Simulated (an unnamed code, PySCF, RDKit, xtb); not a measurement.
# CH5SiSn: from the formula to a structure, part 2 of 2

Task: start from the formula CH5SiSn (odd number of electrons), draw up candidate structures, narrow them down in stages, and characterise the one that lies lowest at 298.15 K.

xtb, the unnamed code and PySCF; isolated molecules.

## 12. c957a at CCSD(T)/def2-SVP

input.yaml reads:

```yaml
crystal:
  periodic: [false, false, false]
  atoms:
    - {symbol: C, position_ang: [-2.460539, -0.475895, 1.409905]}
    - {symbol: Si, position_ang: [-0.660378, -1.962583, -1.116742]}
    - {symbol: Sn, position_ang: [-0.735613, 0.252950, 0.207076]}
    - {symbol: H, position_ang: [-2.768375, 0.297701, 2.129471]}
    - {symbol: H, position_ang: [-2.191354, -1.389990, 1.963979]}
    - {symbol: H, position_ang: [-3.316849, -0.717899, 0.759442]}
    - {symbol: H, position_ang: [-1.555837, -3.160999, -0.959649]}
    - {symbol: H, position_ang: [0.316662, -2.280189, -2.210702]}
basis:
  gaussian: {orbitals: def2-SVP}
magnetization: {spin_polarized: true, initial_magnetization: 1}
correlation: {method: ccsd_t, frozen_orbitals: {C: 1, H: 0, Sn: 4, Si: 5}}
scf: {omitted_lower_state_checks: [cluster_reference]}
```

On the command line:

```sh
$ dft run input.yaml --threads 2 --pin off --max-ram 4350MiB --events-out events.jsonl --progress --plain --runs-dir runs
```

What it wrote, cut to the lines that bear on the results:

```text
Warning: RAYON_NUM_THREADS=2 ignored (pool sized by the plan → 2); use --threads N
Functional definition: HF
  name "HF"
[...]
917 factors; integrals over basis functions are off by at most 9.9e-4 eV
[...]
mean field -14772.71067709 eV, -542.8871040803 hartree, gradient 1.2e-6 eV, S^2 0.770434; 2 other end points of the search recorded, 0 dependent functions left out
10 core orbitals not correlated: weight in the atoms' cores, before any rotation towards them, 1.000 or more for the frozen orbitals, at most 0.000 for the correlated occupied ones
reference -14772.71067709 eV, -542.8871040803 hartree; 14, 13 occupied and 59, 60 virtual orbitals, 917 factors
second order -8.86836964 eV of doubles, -0.00000000 eV of singles
cycle   1  -9.78736963 eV  change   -9.2e-1 eV  update   9.0e-2
[...]
cycle  11  -10.23990668 eV  change   -5.5e-6 eV  update   2.1e-5
perturbative correction -0.33771622 eV, -0.0124108422 hartree
Total energy: -14783.28830000 eV, -543.2758245521 hartree
Checks for a lower state left out: cluster_reference
```

Run time: 9.6 s. Hardware: 2 threads of Intel Xeon 6975P-C (Granite Rapids), shared host.

## 13. Free energies and the winner

Energies in kcal/mol from c702b; G adds the thermal terms to the CCSD(T)/def2-SVP + MP2/def2-TZVPP - MP2/def2-SVP energy. The columns left of the relaxed level are at the tight-binding geometries.

```csv
label,SMILES,spin,GFN2-xTB,HF/STO-3G,r2SCAN-D4/def2-SVP,"r2SCAN-D4/def2-SVP, relaxed",HF/def2-SVP,MP2/def2-SVP,CCSD(T)/def2-SVP + MP2/def2-TZVPP - MP2/def2-SVP,G,share at equilibrium,T1
c702b,[CH3][SiH][SnH] ‡,doublet,0.0,0.0,0.0,0.0,0.0,0.0,0.0,0.0,99.9 %,0.014
c957a,[CH3][Sn][SiH2] ‡,doublet,7.2,-1.0,6.4,6.0,4.7,4.7,3.8,3.9,0.1 %,0.015
c272,[CH2]1[SiH2][SnH]1,doublet,21.5,20.6,14.2,13.5,19.6,13.4,11.2,9.7,< 0.1 %,0.015
```

‡ marks the bonded skeleton alone, with all bonds drawn single: no Lewis structure was assigned that passes a check against the bond lengths.

Lowest found: c702b, `[CH3][SiH][SnH]` ‡, a doublet of point group Cs. Bond lengths: C1–Si2 1.886 Å, Si2–Sn3 2.563 Å, C1–H4 1.104 Å, C1–H5 1.100 Å, C1–H6 1.104 Å, Si2–H7 1.505 Å, Sn3–H8 1.782 Å. Angles: C1–Si2–Sn3 125.8°, C1–Si2–H7 107.2°, Sn3–Si2–H7 127.0°, Si2–C1–H4 110.5°, Si2–C1–H5 112.0°, Si2–C1–H6 110.5°, Si2–Sn3–H8 85.6°, H4–C1–H5 108.5°, H4–C1–H6 106.8°, H5–C1–H6 108.5°.

```xyz
8

C    -2.3455   -0.3076    1.0804
Si   -1.2324   -1.5345    0.1794
Sn   -1.7407   -2.6479   -2.0725
H    -1.8193    0.6504    1.2336
H    -3.2745   -0.1099    0.5250
H    -2.6114   -0.6899    2.0811
H    -0.0039   -1.7260    1.0277
H    -0.1648   -3.4561   -1.8733
```

‡ marks the bonded skeleton alone, with all bonds drawn single: no Lewis structure was assigned that passes a check against the bond lengths.

## 14. Density, orbitals and dipole (PBE0/def2-TZVPD)

input.yaml reads:

```yaml
crystal:
  periodic: [false, false, false]
  atoms:
    - {symbol: C, position_ang: [-2.345538, -0.307627, 1.080391]}
    - {symbol: Si, position_ang: [-1.232405, -1.534492, 0.179412]}
    - {symbol: Sn, position_ang: [-1.740709, -2.647910, -2.072523]}
    - {symbol: H, position_ang: [-1.819337, 0.650417, 1.233632]}
    - {symbol: H, position_ang: [-3.274513, -0.109936, 0.524965]}
    - {symbol: H, position_ang: [-2.611366, -0.689881, 2.081085]}
    - {symbol: H, position_ang: [-0.003887, -1.726010, 1.027657]}
    - {symbol: H, position_ang: [-0.164816, -3.456096, -1.873347]}
basis:
  gaussian:
    orbitals: def2-TZVPD
magnetization:
  spin_polarized: true
  initial_magnetization: 1
hamiltonian:
  xc: pbe0
output:
  forces: true
  orbitals: {seedname: orbitals}
```

On the command line:

```sh
$ dft run input.yaml --threads 2 --pin off --max-ram 4350MiB --events-out events.jsonl --progress --plain --runs-dir runs
```

What it wrote, cut to the lines that bear on the results:

```text
Warning: RAYON_NUM_THREADS=2 ignored (pool sized by the plan → 2); use --threads N
Functional definition: PBE0
  name "PBE0"
[...]
1213 factors; their error is unknown
[...]
mean field -14822.58437814 eV, -544.7199287881 hartree, gradient 4.5e-5 eV, S^2 0.756423; 0 other end points of the search recorded, 0 dependent functions left out
[...]
reference -14822.58441681 eV, -544.7199302091 hartree; 24, 23 occupied and 157, 158 virtual orbitals, 1213 factors
[...]
Atom 3 at    -1.819337     0.650417     1.233632 Å, force    -0.133665    -0.259338    -0.053507 eV/Å
Atom 4 at    -3.274513    -0.109936     0.524965 Å, force     0.266211    -0.068108     0.139897 eV/Å
Atom 5 at    -2.611366    -0.689881     2.081085 Å, force     0.072660     0.088378    -0.273440 eV/Å
Atom 6 at    -0.003887    -1.726010     1.027657 Å, force    -0.117774     0.020811    -0.076665 eV/Å
Atom 7 at    -0.164816    -3.456096    -1.873347 Å, force    -0.088109     0.040446    -0.018654 eV/Å
Dipole moment:    -0.168788     0.232688     0.210971 e Å
```

It took 5.7 s on 2 threads of Intel Xeon 6975P-C (Granite Rapids), shared host.

## 15. Frequencies after a tight-binding relaxation (GFN2-xTB)

start.xyz reads:

```xyz
8
c702b
C     -2.345538    -0.307627     1.080391
Si    -1.232405    -1.534492     0.179412
Sn    -1.740709    -2.647910    -2.072523
H     -1.819337     0.650417     1.233632
H     -3.274513    -0.109936     0.524965
H     -2.611366    -0.689881     2.081085
H     -0.003887    -1.726010     1.027657
H     -0.164816    -3.456096    -1.873347
```

On the command line:

```sh
$ xtb start.xyz --gfn 2 --ohess tight --uhf 1
```

What it wrote, cut to the lines that bear on the results:

```text
[...]
         ::                     SUMMARY                     ::
         :::::::::::::::::::::::::::::::::::::::::::::::::::::
         :: total energy              -8.493434775646 Eh    ::
         :: gradient norm              0.000150345698 Eh/a0 ::
         :: HOMO-LUMO gap              1.603421381049 eV    ::
         ::.................................................::
         :: SCC energy                -8.571087463297 Eh    ::
         :: -> isotropic ES            0.011200625103 Eh    ::
         :: -> anisotropic ES          0.004204756176 Eh    ::
         :: -> anisotropic XC          0.000348188001 Eh    ::
         :: -> dispersion             -0.005197980991 Eh    ::
         :: repulsion energy           0.077652687652 Eh    ::
         :: add. restraining           0.000000000000 Eh    ::
         :: total charge              -0.000000000000 e     ::
         :::::::::::::::::::::::::::::::::::::::::::::::::::::
[...]
          | TOTAL ENERGY               -8.493434775645 Eh   |
          | TOTAL ENTHALPY             -8.437099361314 Eh   |
          | TOTAL FREE ENERGY          -8.475240963168 Eh   |
          | GRADIENT NORM               0.000150342767 Eh/α |
[...]
```

## 16. Electronic excitations (TD-CAM-B3LYP/def2-SVPD)

start.xyz, as its differences from that of step 15:

```diff
@@ -1,3 +1,3 @@
 8
-c702b
+
 C     -2.345538    -0.307627     1.080391
```

input.py reads:

```python
from pyscf import gto, dft, tdscf

mol = gto.M(
    atom='start.xyz',
    basis='def2-svpd',
    max_memory=3100,
    charge=0,
    verbose=3,
    ecp={'Sn': 'def2-svp'},
    spin=1,
)

mf = dft.UKS(mol)
mf.xc = 'cam-b3lyp'
mf = mf.density_fit(auxbasis='def2-universal-jkfit')
mf.max_cycle = 100
mf.grids.level = 2
mf.kernel()
if not mf.converged:
    mf = mf.newton().run(mf.mo_coeff, mf.mo_occ)

energy = mf.e_tot
print('Final energy', energy)

td = tdscf.TDA(mf)
td.nstates = 5
td.kernel()
td.analyze()
roots = td.e * 27.211386
osc = td.oscillator_strength()
print('state   eV      nm      f')
for i, (w, f) in enumerate(zip(roots, osc), 1):
    print('%3d %9.4f %8.1f %9.5f' % (i, w, 1239.842 / w, f))
```

On the command line:

```sh
$ OMP_NUM_THREADS=2 python input.py
```

What it wrote:

```text
WARN: HOMO -0.58982221337336 >= LUMO -0.589822213373353

converged SCF energy = -544.693714149559  <S^2> = 0.75430232  2S+1 = 2.0042977
Final energy -544.6937141495589
Excitation energies (eV)
[1.62148492 2.57520696 2.64254664 3.07553054 3.86499821]

** Excitation energies and oscillator strengths **
state   eV      nm      f
  1    1.6215    764.6   0.00108
  2    2.5752    481.5   0.10983
  3    2.6425    469.2   0.00058
  4    3.0755    403.1   0.00928
  5    3.8650    320.8   0.00018
```

The roots found:

```csv
excited state,energy (eV),strength
1,1.621,0.0011
2,2.575,0.1098
3,2.643,0.0006
4,3.076,0.0093
5,3.865,0.0002
```

## 17. The cation at the same geometry (PBE0/def2-TZVPD)

input.yaml, as its differences from that of step 14:

```diff
@@ -14,9 +14,6 @@
     orbitals: def2-TZVPD
-magnetization:
-  spin_polarized: true
-  initial_magnetization: 1
 hamiltonian:
   xc: pbe0
-output:
-  forces: true
-  orbitals: {seedname: orbitals}
+magnetization:
+  spin_polarized: false
+total_charge: 1
```

On the command line:

```sh
$ dft run input.yaml --threads 2 --pin off --max-ram 4350MiB --events-out events.jsonl --progress --plain --runs-dir runs
```

What it wrote, cut to the lines that bear on the results:

```text
Warning: RAYON_NUM_THREADS=2 ignored (pool sized by the plan → 2); use --threads N
[... 2 set-up lines as earlier in the session ...]
[...]
1213 factors; their error is unknown
[...]
mean field -14815.06574006 eV, -544.4436239349 hartree, gradient 2.4e-5 eV, S^2 0.000000; 0 other end points of the search recorded, 0 dependent functions left out
reference -14815.06577674 eV, -544.4436252831 hartree; 23, 23 occupied and 158, 158 virtual orbitals, 1213 factors
Total energy: -14815.06577674 eV, -544.4436252831 hartree
```

Wall time 2 s (2 threads of Intel Xeon 6975P-C (Granite Rapids), shared host).

Difference from the parent: 7.52 eV. Only this spin of the product was run; a higher spin can lie lower.

## 18. The anion at the same geometry (PBE0/def2-TZVPD)

input.yaml, as its differences from that of step 17:

```diff
@@ -12,8 +12,5 @@
 basis:
-  gaussian:
-    orbitals: def2-TZVPD
-hamiltonian:
-  xc: pbe0
-magnetization:
-  spin_polarized: false
-total_charge: 1
+  gaussian: {orbitals: def2-TZVPD}
+total_charge: -1
+hamiltonian: {xc: {name: PBE0}}
+scf: {lower_state_search: off}
```

On the command line:

```sh
$ dft run input.yaml --threads 2 --pin off --max-ram 4350MiB --events-out events.jsonl --progress --plain --runs-dir runs
```

What it wrote, cut to the lines that bear on the results:

```text
Warning: RAYON_NUM_THREADS=2 ignored (pool sized by the plan → 2); use --threads N
[... 2 set-up lines as earlier in the session ...]
[...]
1213 factors; their error is unknown
[...]
mean field -14824.19934130 eV, -544.7792775894 hartree, gradient 3.3e-6 eV, S^2 0.000000; 0 other end points of the search recorded, 0 dependent functions left out
reference -14824.19937759 eV, -544.7792789233 hartree; 24, 24 occupied and 157, 157 virtual orbitals, 1213 factors
Total energy: -14824.19937759 eV, -544.7792789233 hartree
Checks for a lower state left out: stability, starts, cluster_reference, orbital_swaps, neighbouring_geometries, increment
```

It took 1.1 s on 2 threads of Intel Xeon 6975P-C (Granite Rapids), shared host.

Parent less the species with the added electron: 1.61 eV.

## 19. The quartet at the same geometry (PBE0/def2-TZVPD)

input.yaml, as its differences from that of step 18:

```diff
@@ -12,5 +12,8 @@
 basis:
-  gaussian: {orbitals: def2-TZVPD}
-total_charge: -1
-hamiltonian: {xc: {name: PBE0}}
-scf: {lower_state_search: off}
+  gaussian:
+    orbitals: def2-TZVPD
+magnetization:
+  spin_polarized: true
+  initial_magnetization: 3
+hamiltonian:
+  xc: {name: PBE0}
```

On the command line:

```sh
$ dft run input.yaml --threads 2 --pin off --max-ram 4350MiB --events-out events.jsonl --progress --plain --runs-dir runs
```

What it wrote, cut to the lines that bear on the results:

```text
Warning: RAYON_NUM_THREADS=2 ignored (pool sized by the plan → 2); use --threads N
[... 2 set-up lines as earlier in the session ...]
[...]
1213 factors; their error is unknown
[...]
mean field -14820.19358859 eV, -544.6320688928 hartree, gradient 8.5e-5 eV, S^2 3.761866; 2 other end points of the search recorded, 0 dependent functions left out
reference -14820.19362883 eV, -544.6320703716 hartree; 25, 22 occupied and 156, 159 virtual orbitals, 1213 factors
Total energy: -14820.19362883 eV, -544.6320703716 hartree
```

Run time: 5.7 s. Hardware: 2 threads of Intel Xeon 6975P-C (Granite Rapids), shared host.

It lies 2.39 eV above the doublet.

## 20. Stability of the SCF solution (PBE0/def2-SVP)

job.py reads:

```python
from pyscf import gto, dft

mol = gto.Mole()
mol.atom = [
    ('C', (-2.345538, -0.307627, 1.080391)),
    ('Si', (-1.232405, -1.534492, 0.179412)),
    ('Sn', (-1.740709, -2.647910, -2.072523)),
    ('H', (-1.819337, 0.650417, 1.233632)),
    ('H', (-3.274513, -0.109936, 0.524965)),
    ('H', (-2.611366, -0.689881, 2.081085)),
    ('H', (-0.003887, -1.726010, 1.027657)),
    ('H', (-0.164816, -3.456096, -1.873347)),
]
mol.basis = 'def2-svp'
mol.max_memory = 3100
mol.spin = 1
mol.ecp = {'Sn': 'def2-svp'}
mol.verbose = 3
mol.build()

mf = dft.UKS(mol, xc='pbe0')
mf = mf.density_fit(auxbasis='def2-universal-jkfit')
mf.max_cycle = 100
mf.grids.level = 3
mf.kernel()
if not mf.converged:
    mf = mf.newton().run(mf.mo_coeff, mf.mo_occ)

e_final = mf.e_tot
print(f'total energy: {e_final:.8f} hartree')
mo_i, mo_e, stable_i, stable_e = mf.stability(internal=True, external=True, return_status=True)
print('stable: internal', stable_i, 'external', stable_e)
```

On the command line:

```sh
$ OMP_NUM_THREADS=2 python job.py
```

What it wrote:

```text
WARN: HOMO -0.590171078967956 >= LUMO -0.590171078967956

converged SCF energy = -544.569034343409  <S^2> = 0.75506217  2S+1 = 2.0050558
total energy: -544.56903434 hartree
<class 'pyscf.df.df_jk.DFUKS'> wavefunction is stable in the internal stability analysis
<class 'pyscf.df.df_jk.DFUKS'> wavefunction is stable in the real -> complex stability analysis
<class 'pyscf.df.df_jk.DFUKS'> wavefunction has an UHF/UKS -> GHF/GKS instability
stable: internal True external False
```

The stability test raises a flag; for an open shell a flag towards a general spinor solution can be the free rotation of the spin.

## 21. Results

What follows sums up all 2 parts.

| quantity | value |
| --- | --- |
| lowest structure found | [CH3][SiH][SnH] ‡, doublet, Cs |
| next finalist | [CH3][Sn][SiH2] ‡, doublet, 3.9 kcal/mol higher in G |
| share at equilibrium, among the finalists | 99.9 % |
| funnel | 58 starts, 31 minima at GFN2-xTB, 7 screening runs, 2 rescued, 4 relaxed, 3 ranked |
| harmonic wavenumbers, lowest and highest (r2SCAN-D4/def2-SVP) | 101 and 3151 cm⁻¹ |
| rotational constants, same geometry | 0.6457, 0.05304, 0.04947 cm⁻¹ |
| dipole moment (PBE0/def2-TZVPD) | 1.71 D |
| HOMO energy (highest over α and β) (PBE0/def2-TZVPD) | -5.74 eV |
| LUMO energy (lowest over α and β) (PBE0/def2-TZVPD) | -3.18 eV |
| lowest excitation (TD-CAM-B3LYP/def2-SVPD) | 1.62 eV (f = 0.001) |
| strongest of the states computed, same level | 2.58 eV (f = 0.110) |
| vertical ionisation energy (to the singlet cation) | 7.52 eV |
| vertical electron affinity | 1.61 eV |
| vertical quartet less doublet | +2.39 eV |

The lowest structure found is `[CH3][SiH][SnH]` ‡. The margin of 3.9 kcal/mol over the next finalist is beyond the usual error of the last level; it says nothing of structures that weren't ranked. Spin-orbit coupling, which matters for elements this heavy, is left out. The stability test raises a flag; for an open shell a flag towards a general spinor solution can be the free rotation of the spin. Lowest found is not proven lowest: the search is finite, and each finalist counts with one conformer. Patterns outside the rules of the enumeration were met only by chance.

‡ marks the bonded skeleton alone, with all bonds drawn single: no Lewis structure was assigned that passes a check against the bond lengths.
